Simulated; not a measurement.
# NaAl16N16: the cost of one run

Program: an electronic-structure code. Level of theory: DFT PBE, scalar-relativistic, plane waves, PAW. These are calculated values, not measurements.

2 further runs of the same task are left out: 1 that didn't finish, 1 set aside as unsound or not needed.

## Step 1: The structure to begin with

Symmetry: P3m1, No. 156, trigonal system. The conventional cell has a = 6.260 Å, b = 6.260 Å, c = 23.563 Å, α = 90.00°, β = 90.00°, γ = 120.00°. N (site symmetry 3m) is surrounded by 3 Al at 1.90 Å. Around N (site symmetry m) lie 3 Al at 1.90 Å. Al (site symmetry m) has 4 N at 1.90 to 1.91 Å in its first shell of neighbours. Al (site symmetry 3m) has 4 N at 1.90 to 1.91 Å in its first shell of neighbours. N (site symmetry m) has 4 Al at 1.90 to 1.91 Å in its first shell of neighbours. Around N (site symmetry 3m) lie 4 Al at 1.90 to 1.91 Å. Al (site symmetry 3m) is surrounded by 4 N at 1.90 to 1.97 Å. Al (site symmetry m) has 4 N at 1.90 to 1.97 Å in its first shell of neighbours. Only part of the 17 independent sites is listed.

As a file:

```xyz
33
Lattice="6.2595 0.0000 0.0000 -3.1298 5.4209 0.0000 0.0000 0.0000 23.5626" Properties=species:S:1:pos:R:3 pbc="T T T"
N     0.0000    1.8070    4.0000
N    -1.5649    4.5174    4.0000
N     3.1298    1.8070    4.0000
N     1.5649    4.5174    4.0000
Al    1.5649    0.9035    4.5943
Al    0.0000    3.6139    4.5943
Al    4.6947    0.9035    4.5943
Al    3.1298    3.6139    4.5943
N     1.5649    0.9035    6.5087
N     0.0000    3.6139    6.5087
N     4.6947    0.9035    6.5087
N     3.1298    3.6139    6.5087
Al    0.0000    1.8070    7.1030
Al   -1.5649    4.5174    7.1030
Al    3.1298    1.8070    7.1030
Al    1.5649    4.5174    7.1030
N     0.0000    1.8070    9.0739
N    -1.5649    4.5174    9.0739
N     3.1298    1.8070    9.0739
N     1.5649    4.5174    9.0739
Al    1.5649    0.9035    9.5594
Al    0.0000    3.6139    9.5594
Al    4.6947    0.9035    9.5594
Al    3.1298    3.6139    9.5594
N     1.5649    0.9035   11.5550
N     0.0000    3.6139   11.5550
N     4.6947    0.9035   11.5550
N     3.1298    3.6139   11.5550
Al    0.0000    1.8070   12.0626
Al   -1.5649    4.5174   12.0626
Al    3.1298    1.8070   12.0626
Al    1.5649    4.5174   12.0626
Na    0.0000    1.8070   14.9426
```

## Step 2: Na at a grid point over the surface, its height relaxed

Input file input.yaml:

```yaml
crystal:
  lattice:
    - [6.2595366893, 0.0, 0.0]
    - [-3.1297683446, 5.4209177888, 0.0]
    - [0.0, 0.0, 23.5625619194]
  atoms:
    - { symbol: "N", position: [0.1666666667, 0.3333333333, 0.1697608271] }
    - { symbol: "N", position: [0.1666666667, 0.8333333333, 0.1697608271] }
    - { symbol: "N", position: [0.6666666667, 0.3333333333, 0.1697608271] }
    - { symbol: "N", position: [0.6666666667, 0.8333333333, 0.1697608271] }
    - { symbol: Al, position: [0.3333333333, 0.1666666667, 0.1949845164] }
    - { symbol: Al, position: [0.3333333333, 0.6666666667, 0.1949845164] }
    - { symbol: Al, position: [0.8333333333, 0.1666666667, 0.1949845164] }
    - { symbol: Al, position: [0.8333333333, 0.6666666667, 0.1949845164] }
    - { symbol: "N", position: [0.3333333333, 0.1666666667, 0.2762285206] }
    - { symbol: "N", position: [0.3333333333, 0.6666666667, 0.2762285206] }
    - { symbol: "N", position: [0.8333333333, 0.1666666667, 0.2762285206] }
    - { symbol: "N", position: [0.8333333333, 0.6666666667, 0.2762285206] }
    - { symbol: Al, position: [0.1666666667, 0.3333333333, 0.3014522099] }
    - { symbol: Al, position: [0.1666666667, 0.8333333333, 0.3014522099] }
    - { symbol: Al, position: [0.6666666667, 0.3333333333, 0.3014522099] }
    - { symbol: Al, position: [0.6666666667, 0.8333333333, 0.3014522099] }
    - { symbol: "N", position: [0.1666666667, 0.3333333333, 0.3850982574] }
    - { symbol: "N", position: [0.1666666667, 0.8333333333, 0.3850982574] }
    - { symbol: "N", position: [0.6666666667, 0.3333333333, 0.3850982574] }
    - { symbol: "N", position: [0.6666666667, 0.8333333333, 0.3850982574] }
    - { symbol: Al, position: [0.3333333333, 0.1666666667, 0.4057047531] }
    - { symbol: Al, position: [0.3333333333, 0.6666666667, 0.4057047531] }
    - { symbol: Al, position: [0.8333333333, 0.1666666667, 0.4057047531] }
    - { symbol: Al, position: [0.8333333333, 0.6666666667, 0.4057047531] }
    - { symbol: "N", position: [0.3333333333, 0.1666666667, 0.4903965725] }
    - { symbol: "N", position: [0.3333333333, 0.6666666667, 0.4903965725] }
    - { symbol: "N", position: [0.8333333333, 0.1666666667, 0.4903965725] }
    - { symbol: "N", position: [0.8333333333, 0.6666666667, 0.4903965725] }
    - { symbol: Al, position: [0.1666666667, 0.3333333333, 0.5119376221] }
    - { symbol: Al, position: [0.1666666667, 0.8333333333, 0.5119376221] }
    - { symbol: Al, position: [0.6666666667, 0.3333333333, 0.5119376221] }
    - { symbol: Al, position: [0.6666666667, 0.8333333333, 0.5119376221] }
    - { symbol: Na, position: [0.1666666667, 0.3333333333, 0.6341654176], spin: 1.0 }
basis:
  ecutwfc: 420
kpoints:
  mp_grid: { grid: [6, 6, 1] }
hamiltonian:
  xc: pbe
  pseudopotentials: { kind: paw, paw: { folder: soft_1 } }
scf:
  occupations: { method: gaussian, width: 0.05 }
output:
  forces: true
  eigenvalues: true
  populations: true
magnetization:
  spin_polarized: true
relax:
  adjacent_minimum: "off"
  f_tol: 0.025
  max_steps: 16
  constraints:
    - { sites: [0, 1, 2, 3, 4, 5, 6, 7, 8, 9, 10, 11, 12, 13, 14, 15, 16, 17, 18, 19, 20, 21, 22, 23, 24, 25, 26, 27, 28, 29, 30, 31] }
    - { sites: [32], fix: xy }
efield:
  axis: 3
  dipole_correction: true
  ramp_width: 0.04
```

Command:

```console
$ dft run input.yaml --threads 4 --pin off --max-ram 12288MiB --backend cpu --events-out ev --progress --plain --runs-dir out
```

**Question.** How long does this run take on 4 threads of Arm Neoverse N1, shared host, and how much memory does it need?

About 14 min, with a peak of 3.3 GiB.
